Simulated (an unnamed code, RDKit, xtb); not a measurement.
**Si3NH9O3: which of the isomers drawn lies lowest?**

Which of a sample of isomers of Si3NH9O3 is the most stable in the gas at 298.15 K, and what are its properties? The sample is small against all isomers, and the most stable one of this formula need not be in it.

The funnel: GFN2-xTB relaxations, single points with a density functional, relaxations at PBE0-D3(BJ)/def2-SVP, harmonic vibrations (at GFN2-xTB), and a last energy at a higher level. All values are calculated.

## Step 1: Possible bonding patterns

Isomers were taken from a list of plausible structures; this is a sample, not all of them. That gives 5 candidates.

```
label                     SMILES     spin
 c212   N[Si](O)(O[SiH3])O[SiH3]  singlet
 c375   N[SiH2]O[Si@H](O)O[SiH3]  singlet
 c423   O[SiH2]N([SiH2]O)[SiH2]O  singlet
 c888  N[Si@@H](O[SiH3])O[SiH2]O  singlet
 c959  N[Si@@H](O)O[SiH2]O[SiH3]  singlet
```

Candidates are built by distance geometry, with a force field where one applies, in up to four conformers (letters a to d).

## Step 2: First filter: tight binding

All 20 starts are relaxed the same way. One of them, c888c (taken from a list of plausible isomers, embedded by distance geometry and MMFF94), in full:

Contents of start.xyz:

```xyz
16
c888c
N     -2.266577    -3.585850    -0.888480
O     -0.655091    -1.935137    -2.159717
O     -1.526552    -1.374614     0.367358
O     -0.192725     0.961350     0.662028
Si    -0.949664    -2.483099    -0.658382
Si     0.499845    -0.972531    -2.884553
Si    -0.953169    -0.321110     1.485077
H     -2.613774    -3.811525     0.016630
H     -2.961012    -3.121838    -1.385511
H      0.188971    -3.269647    -0.085277
H      0.280554     0.432504    -2.476587
H      0.335122    -1.070120    -4.386298
H      1.830192    -1.461514    -2.554761
H     -2.049049     0.272643     2.249686
H      0.046466    -0.957556     2.332367
H     -0.768013     1.515400     0.157358
```

The run is started by

```
$ xtb start.xyz --gfn 2 --opt
```

The program printed, shortened:

```text
* xtb version 6.7.1
[...]
          :  # basis functions                  55          :
[...]
          :  # electrons                        44          :
[...]
          :  Hamiltonian                  GFN2-xTB          :
[...]
          :  net charge                          0          :
          :  unpaired electrons                  0          :
[...]
   *** convergence criteria satisfied after 13 iterations ***
[...]
   *** GEOMETRY OPTIMIZATION CONVERGED AFTER 61 ITERATIONS ***
[...]
   *** convergence criteria satisfied after 3 iterations ***
[...]
         ::                     SUMMARY                     ::
         :::::::::::::::::::::::::::::::::::::::::::::::::::::
         :: total energy             -25.198447429489 Eh    ::
         :: gradient norm              0.000615223367 Eh/a0 ::
         :: HOMO-LUMO gap              5.625979626421 eV    ::
         ::.................................................::
         :: SCC energy               -25.401077555061 Eh    ::
         :: -> isotropic ES            0.121842317538 Eh    ::
         :: -> anisotropic ES         -0.000134765754 Eh    ::
         :: -> anisotropic XC         -0.002915334721 Eh    ::
         :: -> dispersion             -0.013052361395 Eh    ::
         :: repulsion energy           0.202630125572 Eh    ::
         :: add. restraining           0.000000000000 Eh    ::
         :: total charge               0.000000000000 e     ::
         :::::::::::::::::::::::::::::::::::::::::::::::::::::
[...]
        22        2.0000           -0.3893287             -10.5942 (HOMO)
        23                         -0.1825778              -4.9682 (LUMO)
[...]
          | TOTAL ENERGY              -25.198447429489 Eh   |
          | GRADIENT NORM               0.000615223367 Eh/α |
          | HOMO-LUMO GAP               5.625979626421 eV   |
           -------------------------------------------------
[...]
```

## Step 3: The minima found

20 of the 20 relaxations converged; 2 ended on a minimum already found. 18 distinct structures remain:

```
label  start               SMILES after     spin  energy (kcal/mol)
c959d  drawn  N[Si@@H](O)O[SiH2]O[SiH3]  singlet                0.0
c888c  drawn  N[Si@@H](O[SiH3])O[SiH2]O  singlet                0.1
c888d  drawn  N[Si@@H](O[SiH3])O[SiH2]O  singlet                0.1
c888b  drawn  N[Si@@H](O[SiH3])O[SiH2]O  singlet                0.7
c375d  drawn   N[SiH2]O[Si@H](O)O[SiH3]  singlet                1.1
c959a  drawn  N[Si@@H](O)O[SiH2]O[SiH3]  singlet                1.4
c888a  drawn  N[Si@@H](O[SiH3])O[SiH2]O  singlet                1.5
c375c  drawn   N[SiH2]O[Si@H](O)O[SiH3]  singlet                1.7
c375a  drawn   N[SiH2]O[Si@H](O)O[SiH3]  singlet                2.2
c959c  drawn  N[Si@@H](O)O[SiH2]O[SiH3]  singlet                2.3
c959b  drawn  N[Si@@H](O)O[SiH2]O[SiH3]  singlet                3.1
c375b  drawn   N[SiH2]O[Si@H](O)O[SiH3]  singlet                3.1
c212c  drawn   N[Si](O)(O[SiH3])O[SiH3]  singlet                6.4
c212d  drawn   N[Si](O)(O[SiH3])O[SiH3]  singlet                6.5
c212a  drawn   N[Si](O)(O[SiH3])O[SiH3]  singlet                6.6
c212b  drawn   N[Si](O)(O[SiH3])O[SiH3]  singlet                7.0
c423b  drawn   O[SiH2]N([SiH2]O)[SiH2]O  singlet               38.2
c423c  drawn   O[SiH2]N([SiH2]O)[SiH2]O  singlet               39.1
```

## Step 4: Screening with a density functional

A choice of the minima (the low ones first, few conformers of a pattern, up to a cap) and the lowest that fell apart get a single point at r2SCAN-D4/def2-SVP on the tight-binding geometry, and one at HF/STO-3G for comparison. The lowest singlets are also tried as triplets at the same geometry (label ending in t). Within 30 kcal/mol but not screened, among others: c888b, c888a, c375a, c959c, c959b, c375b, c212a, c212b. The first, c959d:

Contents of input.yaml:

```yaml
crystal:
  periodic: [false, false, false]
  atoms:
    - symbol: N
      position_ang: [-0.998547, 2.257520, 1.401918]
    - symbol: O
      position_ang: [0.635971, 2.803560, -0.716205]
    - symbol: O
      position_ang: [-0.534302, 0.350411, -0.370021]
    - symbol: O
      position_ang: [1.875581, -0.597524, -1.027600]
    - symbol: Si
      position_ang: [-0.674954, 1.967312, -0.266840]
    - symbol: Si
      position_ang: [0.366502, -0.966241, -0.567513]
    - symbol: Si
      position_ang: [3.029207, 0.424433, -1.511891]
    - symbol: H
      position_ang: [-1.152753, 3.206953, 1.699104]
    - symbol: H
      position_ang: [-1.645155, 1.643071, 1.868608]
    - symbol: H
      position_ang: [-1.644000, 2.343904, -1.282315]
    - symbol: H
      position_ang: [1.448506, 2.748209, -0.219231]
    - symbol: H
      position_ang: [-0.237970, -1.724837, -1.652689]
    - symbol: H
      position_ang: [0.501399, -1.623437, 0.725574]
    - symbol: H
      position_ang: [2.534055, 1.281624, -2.586503]
    - symbol: H
      position_ang: [4.102119, -0.464194, -1.954317]
    - symbol: H
      position_ang: [3.442201, 1.227020, -0.351913]
basis:
  gaussian: {orbitals: def2-SVP}
hamiltonian: {xc: {name: r2SCAN}, dispersion: d4}
scf: {lower_state_search: "off"}
```

The run is started by

```
$ dft run input.yaml --threads 4 --pin off --max-ram 7830MiB --events-out events.jsonl --progress --plain --runs-dir runs
```

The program printed, shortened:

```text
Warning: RAYON_NUM_THREADS=4 ignored (pool sized by the plan → 4); use --threads N
Functional definition: r2SCAN
  name "r2SCAN"
[...]
1711 factors; their error is unknown
[...]
mean field -31397.46694182 eV, -1153.8356281445 hartree, gradient 1.5e-6 eV, S^2 0.000000; 0 other end points of the search recorded, 0 dependent functions left out
reference -31397.46695560 eV, -1153.8356286509 hartree; 41, 41 occupied and 114, 114 virtual orbitals, 1711 factors
Total energy: -31397.58555872 eV, -1153.8399872352 hartree
Checks for a lower state left out: stability, starts, cluster_reference, orbital_swaps, neighbouring_geometries, increment
```

It took 2.6 s on 4 threads of Arm Neoverse V1, shared host; peak memory 0.22 GiB.

Relative energies in kcal/mol, each column from its lowest structure that stays in one piece:

```
 label                     SMILES     spin  GFN2-xTB  HF/STO-3G  r2SCAN-D4/def2-SVP
 c212d   N[Si](O)(O[SiH3])O[SiH3]  singlet       6.5        0.0                 0.0
 c212c   N[Si](O)(O[SiH3])O[SiH3]  singlet       6.4        0.6                 0.4
 c959d  N[Si@@H](O)O[SiH2]O[SiH3]  singlet       0.0       10.4                 1.3
 c959a  N[Si@@H](O)O[SiH2]O[SiH3]  singlet       1.4        7.9                 1.8
 c888c  N[Si@@H](O[SiH3])O[SiH2]O  singlet       0.1       11.7                 2.5
 c888d  N[Si@@H](O[SiH3])O[SiH2]O  singlet       0.1       11.6                 2.6
 c375c   N[SiH2]O[Si@H](O)O[SiH3]  singlet       1.7        7.7                 3.5
 c375d   N[SiH2]O[Si@H](O)O[SiH3]  singlet       1.1        8.8                 3.6
c212dt   N[Si](O)(O[SiH3])O[SiH3]  triplet         –          –               154.8
c959dt  N[Si@@H](O)O[SiH2]O[SiH3]  triplet         –          –               160.8
```

(Continued in part 2 of 3.)
